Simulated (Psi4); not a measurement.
**HF/6-311+G(d,p) run of AlCl3 (aluminium trichloride (monomer))**

Aim: the energy change on altering one bond length of AlCl3 (aluminium trichloride (monomer)) at HF/6-311+G**, from 2 runs. 

Program for the calculation: Psi4 1.11.

3 further runs of the same task are left out: 3 set aside as unsound or not needed.

### 1 The molecule

The species is AlCl3 (4 atoms), meant as a singlet with charge 0. SMILES: `Cl[Al](Cl)Cl`. The shape is that of a PBE0-D4/def2-TZVP optimisation.

Bond lengths: Cl1–Al2 2.069 Å, Al2–Cl3 2.069 Å, Al2–Cl4 2.069 Å. Angles: Cl1–Al2–Cl3 120.0°, Cl1–Al2–Cl4 120.0°, Cl3–Al2–Cl4 120.0°.

### 2 A single-point energy at HF/6-311+G(d,p)

calc.inp

```
memory 2200 MB

molecule {
  0 1
  Cl    -2.14493364    -0.20492190     3.26206413
  Al     0.00001890     0.00000000    -0.00003779
  Cl     3.29182732    -2.08631433    -0.30921589
  Cl    -1.14691258     2.29125513    -2.95282935
  units au
  symmetry c1
  no_reorient
  no_com
}

set {
  basis 6-311+G**
  puream true
  e_convergence 1e-09
  d_convergence 1e-08
  scf_type pk
}

energy('scf')
```

Command:

```bash
psi4 calc.inp calc.out -n 1
```

calc.out:

```text
[...]
  Running in c1 symmetry.
[...]
  Nuclear repulsion =  297.623989508481714
[...]
  Multiplicity = 1
[...]
  Nalpha       = 32
  Nbeta        = 32
[...]
    Number of basis functions: 120
[...]
   @RHF iter   1: -1620.63191708248314   -4.76938e-01   2.51122e-03 DIIS/ADIIS
[...]
   @RHF iter  10: -1620.67191232880600   -8.18545e-12   2.15143e-09 DIIS
[...]
    Orbital Energies [Eh]
    ---------------------
    Doubly Occupied:
       1A   -104.846932     2A   -104.846932     3A   -104.846929
       4A    -58.592121     5A    -10.574672     6A    -10.574670
       7A    -10.574660     8A     -8.042405     9A     -8.042404
      10A     -8.042402    11A     -8.040583    12A     -8.040582
      13A     -8.040580    14A     -8.040386    15A     -8.040385
      16A     -8.040383    17A     -4.998418    18A     -3.314978
      19A     -3.314071    20A     -3.314071    21A     -1.121769
      22A     -1.101569    23A     -1.101567    24A     -0.623812
      25A     -0.551565    26A     -0.551562    27A     -0.514151
      28A     -0.496598    29A     -0.496596    30A     -0.487749
      31A     -0.487747    32A     -0.468571
[...]
  @RHF Final Energy: -1620.67191232880600
   => Energetics <=
    Nuclear Repulsion Energy =            297.6239895084817135
    One-Electron Energy =               -2836.2481609529504567
    Two-Electron Energy =                 917.9522591156626277
    Total Energy =                      -1620.6719123288060018
[...]
 Multipole Moments:
 ------------------------------------------------------------------------------------
     Multipole            Electronic (a.u.)      Nuclear  (a.u.)        Total (a.u.)
 ------------------------------------------------------------------------------------
 L = 1.  Multiply by 2.5417464519 to convert [e a0] to [Debye]
 Dipole X            :          0.0001025           -0.0000756            0.0000269
 Dipole Y            :         -0.0003282            0.0003213           -0.0000069
 Dipole Z            :          0.0001215           -0.0001701           -0.0000486
 Magnitude           :                                                    0.0000560
[...]
```

It took 6 s on 1 thread of AMD EPYC 7B13 (Zen 3), shared host; peak memory 0.58 GiB.

### 3 The distorted shape at the same level

input.json

```json
{
  "schema_name": "qcschema_input",
  "schema_version": 1,
  "molecule": {
    "schema_name": "qcschema_molecule",
    "schema_version": 2,
    "symbols": ["Cl", "Al", "Cl", "Cl"],
    "geometry": [-2.46663872, -0.23565641, 3.75132368, 1.89e-05, 0.0, -3.779e-05, 3.29182732, -2.08631433, -0.30921589, -1.14691258, 2.29125513, -2.95282935],
    "molecular_charge": 0,
    "molecular_multiplicity": 1,
    "fix_symmetry": "c1",
    "fix_com": true,
    "fix_orientation": true
  },
  "driver": "energy",
  "model": {
    "method": "hf",
    "basis": "6-311+G**"
  },
  "keywords": {
    "reference": "rhf",
    "puream": true,
    "e_convergence": 1e-09,
    "d_convergence": 1e-08,
    "scf_type": "pk"
  }
}
```

Command:

```bash
psi4 --qcschema input.json -n 1 --memory 2200MB
```

stdout:

```text
[...]
  Running in c1 symmetry.
[...]
  Nuclear repulsion =  284.232422078956404
[...]
  Multiplicity = 1
[...]
  Nalpha       = 32
  Nbeta        = 32
[...]
    Number of basis functions: 120
[...]
   @RHF iter   1: -1620.59787013107643   -6.33332e-01   2.67612e-03 DIIS/ADIIS
[...]
   @RHF iter  11: -1620.65023777968077   -2.95586e-12   3.01341e-09 DIIS
[...]
    Orbital Energies [Eh]
    ---------------------
    Doubly Occupied:
       1A   -104.860858     2A   -104.860858     3A   -104.831277
       4A    -58.623185     5A    -10.588285     6A    -10.588277
       7A    -10.555000     8A     -8.056015     9A     -8.056014
      10A     -8.054119    11A     -8.054118    12A     -8.053921
      13A     -8.053921    14A     -8.022542    15A     -8.020928
      16A     -8.020799    17A     -5.024739    18A     -3.341895
      19A     -3.340927    20A     -3.339421    21A     -1.127894
      22A     -1.113646    23A     -1.063307    24A     -0.624240
      25A     -0.557402    26A     -0.533713    27A     -0.518505
      28A     -0.499095    29A     -0.493331    30A     -0.489841
      31A     -0.461946    32A     -0.457407
[...]
  @RHF Final Energy: -1620.65023777968077
   => Energetics <=
    Nuclear Repulsion Energy =            284.2324220789564038
    One-Electron Energy =               -2809.1904751391434729
    Two-Electron Energy =                 904.3078152805061336
    Total Energy =                      -1620.6502377796809924
[...]
 Multipole Moments:
 ------------------------------------------------------------------------------------
     Multipole            Electronic (a.u.)      Nuclear  (a.u.)        Total (a.u.)
 ------------------------------------------------------------------------------------
 L = 1.  Multiply by 2.5417464519 to convert [e a0] to [Debye]
 Dipole X            :          5.8125559           -5.4690620            0.3434939
 Dipole Y            :          0.5549728           -0.5221654            0.0328075
 Dipole Z            :         -8.8396457            8.3172422           -0.5224035
 Magnitude           :                                                    0.6260749
[...]
```

The result, in JSON:

```text
{
 "driver": "energy",
 "model": {
  "method": "hf",
  "basis": "6-311+G**"
 },
 "success": true,
 "return_result": -1620.6502377796808,
 "properties": {
  "calcinfo_nbasis": 120,
  "calcinfo_nmo": 120,
  "calcinfo_nalpha": 32,
  "calcinfo_nbeta": 32,
  "calcinfo_natom": 4,
  "nuclear_repulsion_energy": 284.2324220789564,
  "return_energy": -1620.6502377796808,
  "scf_one_electron_energy": -2809.1904751391435,
  "scf_two_electron_energy": 904.3078152805061,
  "scf_dipole_moment": [0.3434939398208332, 0.03280747166992215, -0.5224034859291891],
  "scf_total_energy": -1620.6502377796808,
  "scf_iterations": 11
 }
}
```

Run time: 4.8 s. Hardware: 1 thread of AMD EPYC 7B13 (Zen 3), shared host; peak memory 0.58 GiB.

### 4 What came out

At HF/6-311+G**:

| quantity | value |
| --- | --- |
| first shape: total energy | -1620.67191 Eh |
| first shape: dipole moment | 0.00 D |
| first shape: HOMO energy | -12.75 eV |
| first shape: LUMO energy | 0.69 eV |
| first shape: HOMO–LUMO gap | 13.44 eV |
| distorted shape: total energy | -1620.65024 Eh |
| distorted shape: dipole moment | 1.59 D |
| distorted shape: HOMO energy | -12.45 eV |
| distorted shape: LUMO energy | 0.32 eV |
| distorted shape: HOMO–LUMO gap | 12.77 eV |
| energy change with the Cl1–Al2 bond stretched from 2.069 to 2.379 Å | 0.590 eV |

**Reading.** With the Cl1–Al2 bond stretched from 2.069 to 2.379 Å the energy rises by 0.59 eV (13.6 kcal/mol). The first shape isn't relaxed at this level, so the change isn't measured from a minimum.
